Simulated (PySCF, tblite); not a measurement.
# C2H12BN3Si: geometry, infrared bands and NMR shifts

What infrared bands and NMR shifts should C2H12BN3Si (`CN(C)BN[SiH2]N`) show?

The runs use tblite 0.8.0 and PySCF 2.14.0, with density-fitted response routines of our own; the level of theory stands in each step. All values are computed, except where a source is named. Atoms are numbered from 0 throughout.

### 1 The starting structure

19 atoms, charge 0, multiplicity 1; geometry from: force field or distance geometry start.

Bonds of the start (Å): C0–N1 1.45, N1–C2 1.42, N1–B3 1.53, B3–N4 1.50, N4–Si5 1.78, Si5–N6 1.80, C0–H7 1.12, C0–H8 1.11, C0–H9 1.09, C2–H10 1.09, C2–H11 1.13, C2–H12 1.11, B3–H13 1.20, N4–H14 1.06, Si5–H15 1.46, Si5–H16 1.48, N6–H17 1.06, N6–H18 1.04.

### 2 Optimising the geometry with GFN2-xTB

What the job is given:

```
{"job": {"kind": "relax", "xc": "GFN2-xTB", "basis": "xTB"}, "charge": 0, "multiplicity": 1}
C     -2.170800    -1.326300     0.182000
N     -1.644100    -0.115300     0.791200
C     -2.084000     0.982700     0.003300
B     -0.118300    -0.169000     0.925000
N      0.648800     0.704800    -0.020100
Si     2.242400     0.057700    -0.469000
N      3.522600     0.593400     0.674400
H     -3.292600    -1.309900     0.205300
H     -1.907400    -1.279100    -0.898000
H     -1.814700    -2.230800     0.685900
H     -1.390200     1.824800    -0.065800
H     -3.034400     1.426100     0.426700
H     -2.396600     0.585700    -0.990000
H      0.298500    -0.424900     2.021300
H      0.101500     0.732000    -0.929000
H      2.257900    -1.386300    -0.656800
H      2.568500     0.668400    -1.776700
H      3.895000    -0.294700     1.123400
H      4.308000     0.969800     0.099100
```

Launch:

```
$ OMP_NUM_THREADS=1 python probes_run.py task.json out
```

One launch serves the whole session: the jobs run in the order shown.

Standard output:

```text
step      E/eV     max force
  0    -602.91509    2.960
  1    -603.40014    2.023
  2    -603.67627    1.088
  3    -603.78557    0.993
  4    -603.86696    0.733
  5    -603.90813    0.538
  6    -603.95290    0.652
  7    -603.99670    0.615
  8    -604.03390    0.511
  9    -604.06731    0.545
 10    -604.10362    0.448
 11    -604.13488    0.517
 12    -604.15997    0.413
 13    -604.18056    0.350
 14    -604.19935    0.403
 15    -604.22423    0.683
 16    -604.25842    0.735
 17    -604.28736    0.447
 18    -604.31037    0.340
 19    -604.33305    0.357
 20    -604.35176    0.647
 21    -604.37936    0.583
 22    -604.41733    0.384
 23    -604.45506    0.527
 24    -604.48176    0.661
 25    -604.53732    0.528
 26    -604.56379    0.869
 27    -604.59869    0.422
 28    -604.62079    0.308
 29    -604.64055    0.343
 30    -604.65191    0.396
 31    -604.66311    0.277
 32    -604.67324    0.227
 33    -604.68138    0.211
 34    -604.68680    0.174
 35    -604.69120    0.149
 36    -604.69604    0.166
 37    -604.70127    0.186
 38    -604.70614    0.194
 39    -604.71104    0.184
 40    -604.71721    0.233
 41    -604.72555    0.232
 42    -604.73391    0.230
 43    -604.74010    0.177
 44    -604.74526    0.178
 45    -604.75319    0.217
 46    -604.76107    0.233
 47    -604.76675    0.181
 48    -604.77117    0.182
 49    -604.77407    0.184
 50    -604.77652    0.149
 51    -604.77874    0.119
 52    -604.78091    0.123
 53    -604.78341    0.142
 54    -604.78642    0.198
 55    -604.79041    0.189
 56    -604.79578    0.197
 57    -604.80098    0.187
 58    -604.80486    0.142
 59    -604.80783    0.101
 60    -604.81014    0.097
 61    -604.81195    0.093
 62    -604.81302    0.072
 63    -604.81399    0.066
 64    -604.81464    0.063
 65    -604.81563    0.064
 66    -604.81683    0.085
 67    -604.81894    0.106
 68    -604.82082    0.105
 69    -604.82258    0.088
 70    -604.82395    0.101
 71    -604.82546    0.119
 72    -604.82701    0.145
 73    -604.82857    0.093
 74    -604.82963    0.087
 75    -604.83038    0.074
 76    -604.83095    0.066
 77    -604.83313    0.113
 78    -604.83567    0.139
 79    -604.83805    0.122
 80    -604.83978    0.086
 81    -604.84095    0.076
 82    -604.84203    0.086
 83    -604.84317    0.120
 84    -604.84457    0.091
 85    -604.84645    0.108
 86    -604.84833    0.129
 87    -604.84952    0.110
 88    -604.85137    0.115
 89    -604.85282    0.130
 90    -604.85452    0.125
 91    -604.85581    0.091
 92    -604.85658    0.056
 93    -604.85698    0.078
 94    -604.85734    0.071
 95    -604.85787    0.041
 96    -604.85818    0.031
 97    -604.85835    0.032
 98    -604.85849    0.031
 99    -604.85874    0.037
100    -604.85908    0.040
101    -604.85943    0.038
102    -604.85965    0.029
103    -604.85981    0.035
104    -604.85998    0.045
105    -604.86026    0.051
106    -604.86062    0.046
107    -604.86095    0.047
108    -604.86118    0.042
109    -604.86142    0.036
110    -604.86176    0.049
111    -604.86217    0.056
112    -604.86270    0.056
113    -604.86317    0.054
114    -604.86350    0.054
115    -604.86402    0.054
116    -604.86462    0.041
117    -604.86505    0.036
118    -604.86501    0.102
119    -604.86541    0.032
120    -604.86553    0.027
121    -604.86578    0.023
122    -604.86589    0.028
123    -604.86600    0.027
124    -604.86609    0.030
125    -604.86622    0.031
126    -604.86636    0.026
127    -604.86649    0.032
128    -604.86658    0.021
129    -604.86665    0.020
130    -604.86671    0.015
131    -604.86675    0.014
132    -604.86677    0.013
133    -604.86679    0.011
134    -604.86682    0.013
135    -604.86685    0.016
136    -604.86690    0.013
137    -604.86695    0.014
138    -604.86699    0.013
139    -604.86704    0.013
140    -604.86708    0.012
141    -604.86711    0.011
142    -604.86715    0.013
143    -604.86718    0.015
144    -604.86723    0.016
145    -604.86727    0.015
146    -604.86732    0.017
147    -604.86738    0.019
148    -604.86745    0.021
149    -604.86754    0.020
150    -604.86764    0.023
151    -604.86775    0.024
152    -604.86786    0.027
153    -604.86798    0.028
154    -604.86811    0.023
155    -604.86824    0.030
156    -604.86834    0.027
157    -604.86842    0.022
158    -604.86849    0.015
159    -604.86854    0.016
160    -604.86859    0.016
161    -604.86863    0.018
162    -604.86867    0.015
163    -604.86871    0.012
164    -604.86874    0.014
165    -604.86877    0.014
166    -604.86880    0.015
167    -604.86885    0.015
168    -604.86889    0.011
169    -604.86892    0.011
170    -604.86894    0.013
171    -604.86897    0.012
172    -604.86900    0.013
173    -604.86904    0.015
174    -604.86910    0.017
175    -604.86919    0.022
176    -604.86928    0.022
177    -604.86934    0.018
178    -604.86937    0.012
179    -604.86940    0.012
180    -604.86943    0.012
181    -604.86946    0.010
182    -604.86948    0.011
183    -604.86949    0.014
184    -604.86953    0.017
185    -604.86958    0.020
186    -604.86969    0.025
187    -604.86986    0.040
188    -604.87011    0.054
189    -604.87049    0.064
190    -604.87096    0.083
191    -604.87074    0.171
192    -604.87216    0.088
193    -604.87251    0.132
194    -604.87345    0.050
195    -604.87412    0.056
196    -604.87469    0.109
197    -604.87515    0.067
198    -604.87578    0.056
199    -604.87634    0.134
200    -604.87636    0.105
201    -604.87729    0.053
202    -604.87774    0.072
203    -604.87841    0.080
204    -604.87914    0.124
205    -604.87996    0.080
206    -604.88060    0.126
207    -604.88119    0.139
208    -604.88207    0.063
209    -604.88265    0.086
210    -604.88326    0.054
211    -604.88397    0.044
212    -604.88432    0.117
213    -604.88509    0.103
214    -604.88600    0.129
215    -604.88707    0.163
216    -604.88875    0.119
217    -604.88979    0.101
218    -604.89009    0.136
219    -604.89136    0.105
220    -604.89256    0.108
221    -604.89395    0.073
222    -604.89505    0.107
223    -604.89638    0.124
224    -604.89743    0.163
225    -604.89878    0.183
226    -604.89982    0.069
227    -604.90093    0.101
228    -604.90102    0.103
229    -604.90202    0.093
230    -604.90229    0.091
231    -604.90289    0.040
232    -604.90345    0.072
233    -604.90386    0.109
234    -604.90448    0.077
235    -604.90524    0.053
236    -604.90571    0.066
237    -604.90612    0.071
238    -604.90664    0.058
239    -604.90707    0.061
240    -604.90757    0.050
241    -604.90801    0.036
242    -604.90840    0.048
243    -604.90872    0.049
244    -604.90902    0.040
245    -604.90922    0.031
246    -604.90940    0.031
247    -604.90959    0.042
248    -604.90989    0.050
249    -604.91012    0.037
250    -604.91027    0.028
251    -604.91040    0.031
252    -604.91055    0.028
253    -604.91071    0.030
254    -604.91086    0.032
255    -604.91095    0.024
256    -604.91101    0.023
257    -604.91107    0.022
258    -604.91114    0.017
259    -604.91121    0.019
260    -604.91126    0.019
261    -604.91130    0.021
262    -604.91133    0.018
263    -604.91136    0.012
264    -604.91138    0.010
265    -604.91140    0.009
```

Step by step: (not every step is listed)

```tsv
step	energy from step 0 (eV)	largest force (eV/Å)
0	0.0000	2.9601
1	-0.4851	2.0227
2	-0.7612	1.0883
3	-0.8705	0.9930
4	-0.9519	0.7332
5	-0.9930	0.5378
6	-1.0378	0.6518
7	-1.0816	0.6149
8	-1.1188	0.5110
33	-1.7663	0.2109
58	-1.8898	0.1425
83	-1.9281	0.1198
108	-1.9461	0.0419
133	-1.9517	0.0112
158	-1.9534	0.0154
183	-1.9544	0.0137
208	-1.9670	0.0634
233	-1.9888	0.1094
258	-1.9961	0.0171
260	-1.9962	0.0186
261	-1.9962	0.0212
262	-1.9962	0.0184
263	-1.9963	0.0123
264	-1.9963	0.0101
265	-1.9963	0.0090
```

Distances of close pairs at the start and the end, largest changes first:

```tsv
bond	before (Å)	after (Å)	change (Å)
N1–B3	1.533	1.402	-0.130
B3–N4	1.498	1.418	-0.080
Si5–N6	1.798	1.723	-0.076
N6–H17	1.063	1.008	-0.055
N4–H14	1.061	1.009	-0.052
N4–Si5	1.778	1.737	-0.041
N6–H18	1.044	1.008	-0.036
C2–H11	1.131	1.097	-0.034
```

The end geometry stands in the next job.

### 3 Infrared spectrum with GFN2-xTB

What the job is given:

```
{"job": {"kind": "ir", "xc": "GFN2-xTB", "basis": "xTB"}, "charge": 0, "multiplicity": 1}
C     -2.257606    -0.900728     1.109794
N     -1.400885    -0.163176     0.212660
C     -2.172341     0.576585    -0.756371
B     -0.002561    -0.200340     0.308617
N      0.869167     0.498867    -0.564437
Si     2.604161     0.579440    -0.575481
N      3.398009    -0.297502     0.676689
H     -2.928666    -0.223702     1.651837
H     -2.877296    -1.615620     0.555407
H     -1.656064    -1.447332     1.830290
H     -1.522203     1.132243    -1.426841
H     -2.841060     1.287520    -0.255871
H     -2.790217    -0.101302    -1.357705
H      0.475997    -0.848420     1.162788
H      0.432544     1.037698    -1.297201
H      3.090518    -0.003890    -1.831274
H      2.999266     1.980516    -0.390136
H      3.315523    -1.301886     0.657370
H      3.253912     0.020276     1.622290
```

Standard output:

```text
mode    cm-1     km/mol
  1      28.0      1.10
  2      73.9      0.05
  3      84.8      1.32
  4     106.2      0.98
  5     159.1     25.77
  6     164.8      0.09
  7     201.6      4.60
  8     206.4      2.65
  9     307.7      1.28
 10     318.2     11.20
 11     396.4      0.49
 12     459.6      4.32
 13     510.9     48.52
 14     582.0    141.25
 15     590.3    233.15
 16     621.6     30.32
 17     732.8    229.30
 18     776.6    277.05
 19     784.0     33.59
 20     814.1    136.97
 21     842.5    123.27
 22     865.9     30.30
 23     932.6    313.24
 24    1049.0      1.86
 25    1061.9      8.67
 26    1095.3      0.24
 27    1105.1      8.18
 28    1136.2      2.43
 29    1185.8     43.10
 30    1226.7     22.31
 31    1292.4    338.44
 32    1414.8     84.61
 33    1415.3    123.21
 34    1452.9    379.91
 35    1476.3      0.27
 36    1486.5      7.28
 37    1496.0      7.65
 38    1517.9    122.45
 39    1534.4     44.43
 40    2197.1    506.92
 41    2212.3    225.31
 42    2587.2    181.35
 43    2893.3    115.95
 44    2896.1      9.77
 45    2922.1     19.33
 46    2930.4    161.32
 47    3037.0     33.04
 48    3049.0     30.72
 49    3444.4      8.53
 50    3469.6      3.66
 51    3498.6      2.28
```

Hardware: 1 thread of Arm Neoverse N1, shared host.

The strongest bands and the atoms that carry them (share of the mass-weighted mode):

```tsv
cm⁻¹	km/mol	atoms
590	233.2	H17 36 %, H18 36 %, N6 25 %
733	229.3	H15 44 %, H16 43 %
777	277.1	H16 46 %, H15 46 %
933	313.2	Si5 43 %, N6 30 %, N4 13 %
1292	338.4	N4 29 %, N1 18 %, H14 18 %, B3 12 %
1453	379.9	B3 24 %, N1 21 %
2197	506.9	H15 51 %, H16 45 %
2212	225.3	H16 52 %, H15 46 %
```

### 4 NMR shieldings: PBE0/pcSseg-1

Same as in step 3 but for these lines:

```diff
@@ -1,2 +1,2 @@
-{"job": {"kind": "ir", "xc": "GFN2-xTB", "basis": "xTB"}, "charge": 0, "multiplicity": 1}
+{"job": {"kind": "nmr", "xc": "PBE0", "basis": "pcSseg-1"}, "charge": 0, "multiplicity": 1}
 C     -2.257606    -0.900728     1.109794
```

Level: GIAO PBE0/pcSseg-1 NMR shielding, non-relativistic, gas phase.

Standard output:

```text
coarse grid: 15512 points
cycle   1  E = -561.5457240519  dE =  6.272e-01  |g| = 5.937e-01  |ddm| = 3.685e+00
cycle   2  E = -561.5041434858  dE =  4.158e-02  |g| = 7.480e-01  |ddm| = 1.134e+00
cycle   3  E = -561.6263070540  dE = -1.222e-01  |g| = 6.245e-02  |ddm| = 6.671e-01
cycle   4  E = -561.6270722052  dE = -7.652e-04  |g| = 2.313e-02  |ddm| = 6.248e-02
cycle   5  E = -561.6271900657  dE = -1.179e-04  |g| = 8.175e-03  |ddm| = 2.243e-02
cycle   6  E = -561.6272030268  dE = -1.296e-05  |g| = 3.083e-03  |ddm| = 7.299e-03
cycle   7  E = -561.6272050132  dE = -1.986e-06  |g| = 3.247e-04  |ddm| = 2.177e-03
final grid: 142992 points
cycle   8  E = -561.6583443006  dE = -3.337e-05  |g| = 9.406e-03  |ddm| = 2.317e-02
cycle   9  E = -561.6583337739  dE =  1.053e-05  |g| = 1.182e-02  |ddm| = 1.701e-02
cycle  10  E = -561.6583647647  dE = -3.099e-05  |g| = 8.963e-04  |ddm| = 9.214e-03
cycle  11  E = -561.6583649324  dE = -1.677e-07  |g| = 1.953e-04  |ddm| = 6.619e-04
cycle  12  E = -561.6583649394  dE = -7.037e-09  |g| = 5.884e-05  |ddm| = 1.353e-04
cycle  13  E = -561.6583649401  dE = -6.348e-10  |g| = 2.371e-05  |ddm| = 6.422e-05
converged SCF energy = -561.6583649401

GIAO shielding tensors (ppm)
atom      isotropic    diamagn.    paramagn.     s11        s22        s33       span
  0 C      140.867     244.385    -103.518    115.647    121.946    185.008     69.361
  1 N      180.821     327.250    -146.429     98.979    220.878    222.607    123.628
  2 C      149.514     246.915     -97.402    124.916    140.836    182.790     57.874
  3 B       77.054     201.306    -124.252     45.886     79.343    105.934     60.048
  4 N      180.100     329.474    -149.374    127.676    199.656    212.969     85.293
  5 Si     384.302     880.428    -496.126    345.020    397.818    410.068     65.048
  6 N      248.671     321.403     -72.733    232.517    255.873    257.623     25.107
  7 H       29.013      29.061      -0.047     25.080     26.533     35.428     10.348
  8 H       29.013      29.123      -0.110     25.060     26.548     35.431     10.371
  9 H       28.477      30.718      -2.241     24.269     27.639     33.521      9.252
 10 H       28.681      32.799      -4.118     23.189     29.859     32.996      9.808
 11 H       29.269      29.933      -0.664     25.319     26.649     35.838     10.519
 12 H       29.274      30.016      -0.742     25.334     26.637     35.850     10.517
 13 H       27.766      37.453      -9.687     24.250     27.327     31.722      7.471
 14 H       30.028      36.997      -6.969     22.836     31.103     36.145     13.309
 15 H       26.647      28.964      -2.317     22.345     25.435     32.161      9.816
 16 H       26.663      28.907      -2.243     22.337     25.468     32.186      9.850
 17 H       31.023      32.769      -1.746     24.682     26.796     41.590     16.908
 18 H       31.059      32.699      -1.640     24.715     26.811     41.651     16.936
```

It took 51 s on 1 thread of Arm Neoverse N1, shared host; peak memory 0.83 GiB.

Shifts follow as δ = σ(reference) − σ, with reference shieldings (ppm) from runs at the same level and on the same kind of geometry: 1H TMS 31.72, 13C TMS 186.9, 29Si TMS 349.2, 15N NH3 267.7, 11B BF3·OEt2 100.1. The references are single molecules in the gas phase, so shifts against H2O, NH3, PH3, H3PO4 or CFCl3 are not on the usual liquid scales and can be off by tens of ppm. Atoms listed in one row are averaged.

```tsv
atoms	environment	σ (ppm)	δ (ppm)	δ scaled to CDCl3
C0, C2	methyl carbon bonded to N	145.2	41.7	38.8
H15, H16	hydrogen on a silicon bonded to 2 N	26.66	5.06	–
H13	hydrogen on a boron bonded to 2 N	27.77	3.95	–
H7, H8, H9, H10, H11, H12	hydrogen on a methyl carbon bonded to N	28.95	2.76	2.71
H14	hydrogen on a nitrogen bonded to B, Si	30.03	1.69	–
H17, H18	hydrogen on a nitrogen bonded to Si	31.04	0.68	–
N4	nitrogen bonded to B, Si, H	180.1	87.6	–
N1	nitrogen bonded to 2 C, B	180.8	86.9	–
N6	nitrogen bonded to Si, 2 H	248.7	19.1	–
B3	boron bonded to 2 N, H	77.1	23.0	–
Si5	silicon bonded to 2 N, 2 H	384.3	-35.1	–
```

The scaled column applies a straight-line fit of computed shieldings to shifts measured in CDCl3 (root-mean-square error 0.16 ppm for H, 1.9 ppm for C).

Charges from the same density, by scheme (e):

```tsv
atoms	Mulliken	IAO	Hirshfeld	ESP fit
C0, C2	-0.08	-0.29	-0.06	-0.44
N1	-0.65	-0.25	-0.12	0.01
B3	0.40	0.11	0.11	0.30
N4	-0.70	-0.71	-0.29	-0.76
Si5	0.84	1.03	0.41	0.91
N6	-0.63	-0.83	-0.31	-1.08
```

Mayer bond orders: C0–N1 0.98, N1–C2 0.97, N1–B3 1.19, B3–N4 1.14, N4–Si5 0.94, Si5–N6 1.06.

### 5 Outcome

| quantity | value |
| --- | --- |
| strongest single infrared mode (GFN2-xTB) | 2197 cm⁻¹, 507 km/mol |
| zero-point energy (GFN2-xTB) | 95.3 kcal/mol |
| 13C shifts against TMS (PBE0/pcSseg-1, means over atoms taken as alike) | 41.7 ppm |
| 1H shifts against TMS (PBE0/pcSseg-1, means over atoms taken as alike) | 5.06, 3.95, 2.76, 1.69, 0.68 ppm |
| 15N shifts against NH3 (PBE0/pcSseg-1) | 87.6, 86.9, 19.1 ppm |
| 11B shifts against BF3·OEt2 (PBE0/pcSseg-1) | 23.0 ppm |
| 29Si shifts against TMS (PBE0/pcSseg-1) | -35.1 ppm |

**Reading.** Over 265 steps the energy fell by 1.996 eV; of the close pairs, N1–B3 changed most, 1.533 to 1.402 Å. No mode is imaginary among the 51: a minimum at this level. The strongest single mode, at 2197 cm⁻¹, moves mainly H15 and H16. Unscaled tight-binding wavenumbers are off by several per cent, some by more. Its intensities can rank the bands wrongly. At PBE0/pcSseg-1: The largest span, 124 ppm, is at N1, where the paramagnetic term is -146 ppm.
